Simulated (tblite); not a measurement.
# C3H5AlO (SMILES CC1=[CH][AlH][O]1), step by step

Aim: a single-point energy (GFN2-xTB), then a single-point energy (GFN2-xTB), then the energy (GFN2-xTB) of C3H5AlO. The setting varied is the electronic temperature. The job is set up through an ASE script.

Program for the calculation: tblite 0.8.0.

6 further runs of the same task are left out: 6 set aside as unsound or not needed.

### Step 1. Starting point

C3H5AlO has 10 atoms, charge 0, and is taken as a singlet. As SMILES, `CC1=[CH][AlH][O]1`. The shape comes from GFN2-xTB, which is rough for such elements, and wasn't checked as a minimum.

Bond lengths: C1–C2 1.489 Å, C2–C3 1.354 Å, C3–Al4 1.958 Å, C2–O5 1.393 Å, Al4–O5 1.732 Å, C1–H6 1.089 Å, C1–H7 1.086 Å, C1–H8 1.089 Å, C3–H9 1.078 Å, Al4–H10 1.522 Å. Some angles: C1–C2–C3 130.5°, C1–C2–O5 114.2°, C3–C2–O5 115.3°, C2–C3–Al4 79.7°, C3–Al4–O5 77.7°, C2–O5–Al4 87.3°, C2–C1–H6 109.5°, C2–C1–H7 110.6°, C2–C1–H8 109.5°, C2–C3–H9 123.0°.

### Step 2. The energy at GFN2-xTB (electronic temperature 50 K) (run 1)

start.xyz reads:

```xyz
10

C     -1.410260    -0.621320     0.179060
C     -0.063370    -0.018800    -0.018980
C      0.993470     0.070480     0.823430
Al     1.726640     0.966290    -0.755320
O      0.130690     0.544620    -1.278440
H     -2.169880     0.156300     0.113230
H     -1.472210    -1.109490     1.147600
H     -1.606170    -1.343370    -0.611920
H      0.978130    -0.322660     1.827530
H      2.892950     1.677950    -1.426190
```

run.py reads:

```python
"""GFN2-xTB single point with ASE"""
import json
import numpy as np
from ase.io import read
from tblite.ase import TBLite
from ase.units import kcal, mol as mol_
from ase.units import Debye

atoms = read("start.xyz")
start = atoms.get_positions()

atoms.calc = TBLite(method="GFN2-xTB", electronic_temperature=50)
print(f"E: {atoms.get_potential_energy() / (kcal / mol_):.6f} kcal/mol")
print(f"Dipole: {np.linalg.norm(atoms.get_dipole_moment()) / Debye:.4f} D")
for a, q in zip(atoms, atoms.get_charges()):
    print(f"{a.symbol}{a.index + 1} {q:+.4f}")
json.dump(dict(energy=atoms.get_potential_energy(), forces=atoms.get_forces().tolist(), dipole=atoms.get_dipole_moment().tolist(), charges=atoms.get_charges().tolist(),
               symbols=atoms.get_chemical_symbols(), start=start.tolist(), final=atoms.positions.tolist()), open("results.json", "w"))
```

Launch:

```bash
python run.py
```

Log:

```text
------------------------------------------------------------
  cycle        total energy    energy error   density error
------------------------------------------------------------
      1     -13.83296531672  -1.4002711E+01   4.8475986E-01
      2     -14.01879737497  -1.8583206E-01   4.2148301E-01
      3     -14.03500078946  -1.6203414E-02   1.8934658E-01
      4     -14.05742186980  -2.2421080E-02   1.0622589E-01
      5     -14.09595734104  -3.8535471E-02   3.0690015E-02
      6     -14.09607266453  -1.1532349E-04   1.1786165E-02
      7     -14.09651910996  -4.4644543E-04   8.9181106E-03
      8     -14.09659348995  -7.4379995E-05   2.1463217E-03
      9     -14.09659516647  -1.6765119E-06   1.6871111E-03
     10     -14.09659537348  -2.0701219E-07   6.7148212E-04
     11     -14.09659745372  -2.0802397E-06   9.8577051E-05
     12     -14.09659746394  -1.0219814E-08   2.8434144E-05
     13     -14.09659746801  -4.0755985E-09   1.9897924E-05
------------------------------------------------------------

 total:                                   0.010 sec
E: -8845.748461 kcal/mol
Dipole: 1.2854 D
C1 -0.1172
C2 +0.1538
C3 -0.2004
Al4 +0.4183
O5 -0.3753
H6 +0.0663
H7 +0.0530
H8 +0.0663
H9 +0.0560
H10 -0.1207
```

It took 2 s on 1 thread of Intel Xeon at 2.50GHz (Skylake/Cascade Lake), shared host; peak memory 0.11 GiB.

### Step 3. A single-point energy at GFN2-xTB (run 2)

geom.xyz reads:

```xyz
10

C     -1.410260    -0.621320     0.179060
C     -0.063370    -0.018800    -0.018980
C      0.993470     0.070480     0.823430
Al     1.726640     0.966290    -0.755320
O      0.130690     0.544620    -1.278440
H     -2.169880     0.156300     0.113230
H     -1.472210    -1.109490     1.147600
H     -1.606170    -1.343370    -0.611920
H      0.978130    -0.322660     1.827530
H      2.892950     1.677950    -1.426190
```

calc.py reads:

```python
import json
import numpy as np
from ase.io import read
from tblite.ase import TBLite
from ase.units import Hartree
from ase.units import Debye

atoms = read("geom.xyz")
start = atoms.get_positions()

atoms.calc = TBLite(method="GFN2-xTB", electronic_temperature=300)
print(f"Energy: {atoms.get_potential_energy() / Hartree:.6f} Eh")
print(f"Dipole: {np.linalg.norm(atoms.get_dipole_moment()) / Debye:.4f} D")
print("Charges:", np.round(atoms.get_charges(), 4))
json.dump(dict(energy=atoms.get_potential_energy(), forces=atoms.get_forces().tolist(), dipole=atoms.get_dipole_moment().tolist(), charges=atoms.get_charges().tolist(),
               symbols=atoms.get_chemical_symbols(), start=start.tolist(), final=atoms.positions.tolist()), open("results.json", "w"))
```

Launch:

```bash
python calc.py
```

Log:

```text
------------------------------------------------------------
  cycle        total energy    energy error   density error
------------------------------------------------------------
      1     -13.83296531672  -1.4002711E+01   4.8475986E-01
      2     -14.01879737497  -1.8583206E-01   4.2148301E-01
      3     -14.03500078946  -1.6203414E-02   1.8934658E-01
      4     -14.05742186980  -2.2421080E-02   1.0622589E-01
      5     -14.09595734104  -3.8535471E-02   3.0690015E-02
      6     -14.09607266453  -1.1532349E-04   1.1786165E-02
      7     -14.09651910996  -4.4644543E-04   8.9181106E-03
      8     -14.09659348995  -7.4379995E-05   2.1463217E-03
      9     -14.09659516647  -1.6765119E-06   1.6871111E-03
     10     -14.09659537348  -2.0701219E-07   6.7148212E-04
     11     -14.09659745372  -2.0802397E-06   9.8577051E-05
     12     -14.09659746394  -1.0219814E-08   2.8434144E-05
     13     -14.09659746801  -4.0755985E-09   1.9897924E-05
------------------------------------------------------------

 total:                                   0.058 sec
Energy: -14.096597 Eh
Dipole: 1.2854 D
Charges: [-0.1172  0.1538 -0.2004  0.4183 -0.3753  0.0663  0.053   0.0663  0.056
 -0.1207]
```

Wall time 3.3 s (1 thread of Intel Xeon at 2.50GHz (Skylake/Cascade Lake), shared host); peak memory 0.11 GiB.

### Step 4. The energy at GFN2-xTB (electronic temperature 1000 K) (run 3)

start.xyz is that of step 2.

job.py reads:

```python
# GFN2-xTB single point with ASE
import json
import numpy as np
from ase.io import read
from tblite.ase import TBLite
from ase.units import Debye

system = read("start.xyz")
start = system.get_positions()

system.calc = TBLite(method="GFN2-xTB", electronic_temperature=1000)
print(f"Energy: {system.get_potential_energy():.6f} eV")
print(f"Dipole: {np.linalg.norm(system.get_dipole_moment()) / Debye:.4f} D")
for a, q in zip(system, system.get_charges()):
    print(f"{a.symbol}{a.index + 1} {q:+.4f}")
json.dump(dict(energy=system.get_potential_energy(), forces=system.get_forces().tolist(), dipole=system.get_dipole_moment().tolist(), charges=system.get_charges().tolist(),
               symbols=system.get_chemical_symbols(), start=start.tolist(), final=system.positions.tolist()), open("results.json", "w"))
```

Launch:

```bash
python job.py
```

Log:

```text
------------------------------------------------------------
  cycle        total energy    energy error   density error
------------------------------------------------------------
      1     -13.83296531672  -1.4002711E+01   4.8475986E-01
      2     -14.01879737485  -1.8583206E-01   4.2148301E-01
      3     -14.03500078759  -1.6203413E-02   1.8934658E-01
      4     -14.05742187042  -2.2421083E-02   1.0622589E-01
      5     -14.09595734106  -3.8535471E-02   3.0690016E-02
      6     -14.09607266453  -1.1532347E-04   1.1786165E-02
      7     -14.09651910996  -4.4644543E-04   8.9181106E-03
      8     -14.09659348996  -7.4379998E-05   2.1463217E-03
      9     -14.09659516647  -1.6765118E-06   1.6871111E-03
     10     -14.09659537348  -2.0701222E-07   6.7148212E-04
     11     -14.09659745372  -2.0802397E-06   9.8577054E-05
     12     -14.09659746394  -1.0219802E-08   2.8434147E-05
     13     -14.09659746801  -4.0756039E-09   1.9897925E-05
------------------------------------------------------------

 total:                                   0.010 sec
Energy: -383.587955 eV
Dipole: 1.2854 D
C1 -0.1172
C2 +0.1538
C3 -0.2004
Al4 +0.4183
O5 -0.3753
H6 +0.0663
H7 +0.0530
H8 +0.0663
H9 +0.0560
H10 -0.1207
```

Run time: 2 s. Hardware: 1 thread of Intel Xeon at 2.50GHz (Skylake/Cascade Lake), shared host; peak memory 0.11 GiB.

### Step 5. Outcome

| quantity | value |
| --- | --- |
| run 1, GFN2-xTB: total energy | -14.09660 Eh |
| run 1, GFN2-xTB: dipole moment | 1.29 D |
| run 1, GFN2-xTB: largest force on an atom | 0.010 eV/Å |

What this shows: Mulliken charges (run 1, GFN2-xTB) run from -0.38 on O5 to +0.42 on Al4. Mulliken charges (run 2, GFN2-xTB) run from -0.38 on O5 to +0.42 on Al4. Mulliken charges (run 3, GFN2-xTB) run from -0.38 on O5 to +0.42 on Al4.
